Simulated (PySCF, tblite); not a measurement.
# C₆H₅ClGeO: geometry, infrared bands and NMR shifts

What infrared bands and NMR shifts should C₆H₅ClGeO (`C#CC1=[CH][GeH2][O]/C1=C\Cl`) show?

The runs use tblite 0.8.0 and PySCF 2.14.0, with density-fitted response routines of our own; the level of theory stands in each step. All values are computed, except where a source is named. Atoms count from 0, in the outputs and in this text.

## 1. Starting geometry

14 atoms, charge 0, multiplicity 1; geometry from: force field or distance geometry start.

Bonds of the start (Å): C0–C1 1.20, C1–C2 1.45, C2–C3 1.32, C3–Ge4 1.90, Ge4–O5 1.80, O5–C6 1.39, C6–C7 1.33, C7–Cl8 1.75, C6–C2 1.49, C0–H9 1.07, C3–H10 1.09, Ge4–H11 1.54, Ge4–H12 1.55, C7–H13 1.09.

## 2. Geometry optimisation with GFN2-xTB

What the job is given:

```
{"job": {"kind": "relax", "xc": "GFN2-xTB", "basis": "xTB"}, "charge": 0, "multiplicity": 1}
C     -2.510200    -1.811500    -0.228900
C     -1.475300    -1.212600    -0.172900
C     -0.207900    -0.512700    -0.082100
C      0.946800    -1.124100    -0.254600
Ge     2.382200     0.100400    -0.072900
O      1.200000     1.428800     0.206400
C     -0.102100     0.950900     0.171000
C     -1.142400     1.759500     0.368400
Cl    -0.920200     3.465900     0.667800
H     -3.443500    -2.328800    -0.280400
H      1.053300    -2.192500    -0.444800
H      3.240400    -0.184600     1.178500
H      3.133300     0.292100    -1.410300
H     -2.155200     1.368700     0.332600
```

Started as:

```sh
$ OMP_NUM_THREADS=1 python probes_run.py task.json out
```

This one command runs all jobs of the session in turn.

Standard output:

```text
step      E/eV     max force
  0    -702.91235    2.307
  1    -702.94471    3.213
  2    -703.00394    1.580
  3    -703.04109    0.862
  4    -703.06549    0.403
  5    -703.10831    0.484
  6    -703.12479    0.451
  7    -703.14211    0.254
  8    -703.15049    0.267
  9    -703.15914    0.266
 10    -703.16410    0.241
 11    -703.16733    0.156
 12    -703.16980    0.140
 13    -703.17191    0.118
 14    -703.17318    0.082
 15    -703.17379    0.052
 16    -703.17412    0.048
 17    -703.17439    0.051
 18    -703.17467    0.052
 19    -703.17503    0.060
 20    -703.17557    0.074
 21    -703.17639    0.082
 22    -703.17744    0.085
 23    -703.17851    0.096
 24    -703.17936    0.083
 25    -703.17991    0.080
 26    -703.18024    0.056
 27    -703.18050    0.049
 28    -703.18071    0.047
 29    -703.18091    0.047
 30    -703.18110    0.044
 31    -703.18124    0.033
 32    -703.18134    0.027
 33    -703.18142    0.029
 34    -703.18151    0.028
 35    -703.18162    0.032
 36    -703.18174    0.041
 37    -703.18185    0.037
 38    -703.18193    0.023
 39    -703.18199    0.020
 40    -703.18204    0.021
 41    -703.18209    0.019
 42    -703.18212    0.015
 43    -703.18214    0.010
 44    -703.18215    0.009
```

Step by step: (not every step is listed)

```
step  energy from step 0 (eV)  largest force (eV/Å)
   0                   0.0000                2.3066
   1                  -0.0324                3.2128
   2                  -0.0916                1.5804
   3                  -0.1287                0.8620
   4                  -0.1531                0.4033
   5                  -0.1960                0.4840
   6                  -0.2124                0.4507
   7                  -0.2298                0.2536
   8                  -0.2381                0.2671
  11                  -0.2550                0.1559
  14                  -0.2608                0.0821
  17                  -0.2620                0.0509
  20                  -0.2632                0.0738
  23                  -0.2662                0.0961
  26                  -0.2679                0.0557
  29                  -0.2686                0.0466
  32                  -0.2690                0.0272
  35                  -0.2693                0.0324
  38                  -0.2696                0.0232
  39                  -0.2696                0.0200
  40                  -0.2697                0.0212
  41                  -0.2697                0.0193
  42                  -0.2698                0.0153
  43                  -0.2698                0.0102
  44                  -0.2698                0.0094
```

Distances of close pairs at the start and the end, largest changes first:

```
   bond  before (Å)  after (Å)  change (Å)
 C3–Ge4       1.895      1.941      +0.046
  C1–C2       1.451      1.410      -0.040
Ge4–H12       1.546      1.508      -0.038
  O5–C6       1.387      1.350      -0.038
Ge4–H11       1.544      1.508      -0.036
 C7–Cl8       1.747      1.712      -0.034
  C2–C3       1.318      1.350      +0.032
  C2–C6       1.489      1.468      -0.021
```

The end geometry stands in the next job.

## 3. Harmonic vibrations with GFN2-xTB

What the job is given:

```
{"job": {"kind": "ir", "xc": "GFN2-xTB", "basis": "xTB"}, "charge": 0, "multiplicity": 1}
C     -2.551163    -1.699284    -0.208672
C     -1.484201    -1.150327    -0.152329
C     -0.207009    -0.554802    -0.094760
C      0.952813    -1.224789    -0.264284
Ge     2.411670     0.044388    -0.090187
O      1.195912     1.346854     0.196648
C     -0.071295     0.883795     0.162660
C     -1.133719     1.675343     0.349217
Cl    -0.983241     3.354308     0.649604
H     -3.491607    -2.162472    -0.254572
H      0.993806    -2.281946    -0.458979
H      3.302550     0.013397     1.125585
H      3.205909     0.458377    -1.302778
H     -2.141104     1.296684     0.320678
```

Standard output:

```text
mode    cm-1     km/mol
  1      90.6      2.79
  2      94.8      0.21
  3     107.1      0.31
  4     129.4      0.35
  5     174.1      2.23
  6     288.9      0.27
  7     306.6     13.90
  8     341.6     16.18
  9     414.3     28.90
 10     445.8     43.26
 11     454.8     13.48
 12     481.4      2.00
 13     531.1     33.82
 14     589.4      3.75
 15     602.6      2.53
 16     624.5    147.48
 17     662.6     23.20
 18     688.2     11.47
 19     712.7     41.89
 20     721.6     19.94
 21     763.6     32.02
 22     810.0      7.29
 23     821.1    312.86
 24     860.0     24.13
 25    1064.3     13.60
 26    1094.0     90.91
 27    1202.5     29.94
 28    1289.3    146.91
 29    1544.6     58.08
 30    1632.3     55.95
 31    1916.6    253.36
 32    1952.4    494.94
 33    2247.6      3.68
 34    3104.7      6.59
 35    3107.9     11.79
 36    3393.2     11.25
```

Which atoms move in the most intense modes:

```
cm⁻¹  km/mol                                 atoms
 624   147.5           H11 31 %, H12 31 %, O5 19 %
 821   312.9                    H11 48 %, H12 48 %
1094    90.9  H10 31 %, C6 23 %, H13 21 %, O5 16 %
1289   146.9                      C2 42 %, C6 36 %
1545    58.1                      C2 59 %, C3 35 %
1632    56.0                      C6 56 %, C7 38 %
1917   253.4                    H11 50 %, H12 49 %
1952   494.9                    H12 50 %, H11 49 %
```

## 4. NMR shieldings: PBE0/pcSseg-1

The job, as its differences from that of step 3:

```diff
@@ -1,2 +1,2 @@
-{"job": {"kind": "ir", "xc": "GFN2-xTB", "basis": "xTB"}, "charge": 0, "multiplicity": 1}
+{"job": {"kind": "nmr", "xc": "PBE0", "basis": "pcSseg-1"}, "charge": 0, "multiplicity": 1}
 C     -2.551163    -1.699284    -0.208672
```

With the program's defaults for keys left out, this is: GIAO PBE0/pcSseg-1 NMR shielding, non-relativistic, gas phase.

Standard output:

```text
coarse grid: 62352 points
cycle   1  E = -2842.7954988507  dE =  9.666e-01  |g| = 1.101e+00  |ddm| = 4.139e+00
cycle   2  E = -2842.6110883294  dE =  1.844e-01  |g| = 1.470e+00  |ddm| = 2.146e+00
cycle   3  E = -2842.9153924720  dE = -3.043e-01  |g| = 3.114e-01  |ddm| = 1.627e+00
cycle   4  E = -2842.9323862600  dE = -1.699e-02  |g| = 8.284e-02  |ddm| = 3.378e-01
cycle   5  E = -2842.9332728206  dE = -8.866e-04  |g| = 3.055e-02  |ddm| = 9.221e-02
cycle   6  E = -2842.9334852927  dE = -2.125e-04  |g| = 9.437e-03  |ddm| = 3.536e-02
cycle   7  E = -2842.9335039787  dE = -1.869e-05  |g| = 3.005e-03  |ddm| = 1.096e-02
cycle   8  E = -2842.9335061249  dE = -2.146e-06  |g| = 1.078e-03  |ddm| = 3.998e-03
final grid: 130104 points
cycle   9  E = -2842.9334938778  dE =  6.890e-07  |g| = 2.025e-03  |ddm| = 3.588e-03
cycle  10  E = -2842.9334906079  dE =  3.270e-06  |g| = 4.152e-03  |ddm| = 5.456e-03
cycle  11  E = -2842.9334948318  dE = -4.224e-06  |g| = 4.117e-04  |ddm| = 3.707e-03
cycle  12  E = -2842.9334948733  dE = -4.143e-08  |g| = 3.949e-05  |ddm| = 3.167e-04
cycle  13  E = -2842.9334948736  dE = -3.347e-10  |g| = 1.238e-05  |ddm| = 5.274e-05
converged SCF energy = -2842.9334948736

GIAO shielding tensors (ppm)
atom      isotropic    diamagn.    paramagn.     s11        s22        s33       span
  0 C       91.123     261.077    -169.954     31.594     44.006    197.770    166.176
  1 C      105.333     243.761    -138.428      3.248     10.390    302.362    299.114
  2 C       43.675     261.478    -217.803    -65.104     57.406    138.725    203.829
  3 C       50.925     252.640    -201.715    -52.997     53.279    152.493    205.491
  4 Ge    1297.800    2753.983   -1456.182   1171.034   1245.207   1477.160    306.126
  5 O      223.035     401.133    -178.098    108.755    246.041    314.309    205.553
  6 C       20.922     249.389    -228.466    -65.786     39.544     89.008    154.794
  7 C       71.419     250.080    -178.661      1.820     86.498    125.939    124.119
  8 Cl     788.581    1144.808    -356.226    599.166    863.273    903.304    304.137
  9 H       28.607      34.343      -5.736     24.454     25.157     36.210     11.756
 10 H       25.070      31.318      -6.248     23.429     24.159     27.622      4.193
 11 H       25.762      27.174      -1.412     19.089     20.794     37.403     18.313
 12 H       25.762      27.173      -1.411     19.088     20.796     37.403     18.316
 13 H       25.417      29.688      -4.271     19.273     25.384     31.594     12.321
```

It took 87 s on 1 thread of Arm Neoverse N1, shared host; peak memory 1 GiB.

Shifts follow as δ = σ(reference) − σ, with reference shieldings (ppm) from runs at the same level and on the same kind of geometry: 1H TMS 31.72, 13C TMS 186.9, 17O H2O 336.1, 73Ge GeMe4 1331, 35Cl HCl 950. The references are single molecules in the gas phase, so shifts against H2O, NH3, PH3, H3PO4 or CFCl3 are not on the usual liquid scales and can be off by tens of ppm. Atoms listed in one row are averaged.

```
   atoms                                                   environment  σ (ppm)  δ (ppm)
      C6                                  alkene carbon bearing oxygen     20.9    166.0
      C2                               fully substituted alkene carbon     43.7    143.2
      C3                                                     alkene CH     50.9    136.0
      C7                 β carbon of an enol-ether or enamine type C=C     71.4    115.5
      C0                                        terminal alkyne carbon     91.1     95.8
      C1                                                 alkyne carbon    105.3     81.6
     H10                                      hydrogen on an alkene CH    25.07     6.65
     H13   hydrogen on a β carbon of an enol-ether or enamine type C=C    25.42     6.30
H11, H12  hydrogen on a germanium bonded to C, O, in a 5-membered ring    25.76     5.95
      H9                          hydrogen on a terminal alkyne carbon    28.61     3.11
     Ge4           germanium bonded to C, O, 2 H, in a 5-membered ring     1298       33
      O5                  oxygen bonded to C, Ge, in a 5-membered ring    223.0    113.0
     Cl8                                          chlorine bonded to C      789      161
```

Charges from the same density, by scheme (e):

```
atoms  Mulliken    IAO  Hirshfeld  ESP fit
   C0     -0.38  -0.21      -0.08    -0.35
   C1      0.48  -0.03      -0.03    -0.06
   C2     -0.24  -0.01       0.00     0.14
   C3     -0.38  -0.41      -0.14    -0.50
  Ge4      0.77   0.87       0.44     0.61
   O5     -0.67  -0.55      -0.22    -0.40
   C6      0.40   0.19       0.05     0.33
   C7     -0.21  -0.24      -0.07    -0.39
  Cl8     -0.06   0.00      -0.04    -0.03
```

Mayer bond orders: C0–C1 2.29, C1–C2 0.95, C2–C3 1.63, C3–Ge4 0.90, Ge4–O5 0.76, O5–C6 1.02, C6–C7 1.61, C7–Cl8 1.10, C6–C2 1.06.

Ring of atoms C2, C3, Ge4, O5, C6: NICS(0) -4.3, NICS(1) -3.8, NICS(1)zz -3.6 ppm (means of both faces).

## 5. What came out

| quantity | value |
| --- | --- |
| strongest single infrared mode (GFN2-xTB) | 1952 cm⁻¹, 495 km/mol |
| zero-point energy (GFN2-xTB) | 50.4 kcal/mol |
| 13C shifts against TMS (PBE0/pcSseg-1) | 166.0, 143.2, 136.0, 115.5, 95.8, 81.6 ppm |
| 1H shifts against TMS (PBE0/pcSseg-1, means over atoms taken as alike) | 6.65, 6.30, 5.95, 3.11 ppm |
| 73Ge shifts against GeMe4 (PBE0/pcSseg-1) | 33 ppm |
| 17O shifts against H2O (PBE0/pcSseg-1) | 113.0 ppm |
| 35Cl shifts against HCl (PBE0/pcSseg-1) | 161 ppm |

In words: The optimisation took 44 steps and gained 0.270 eV; among the close pairs (by a distance rule), C3–Ge4 changed most, from 1.895 to 1.941 Å. All 36 modes are real, so the xTB geometry is a minimum. The strongest single mode, at 1952 cm⁻¹, moves mainly H12 and H11. Unscaled tight-binding wavenumbers are off by several per cent, some by more. Its intensities can rank the bands wrongly. The most deshielded hydrogen is H10 (hydrogen on an alkene CH), at 6.65 ppm: olefinic region. Spin-orbit coupling is left out, which matters for shieldings and couplings at and beside the heavy atoms.
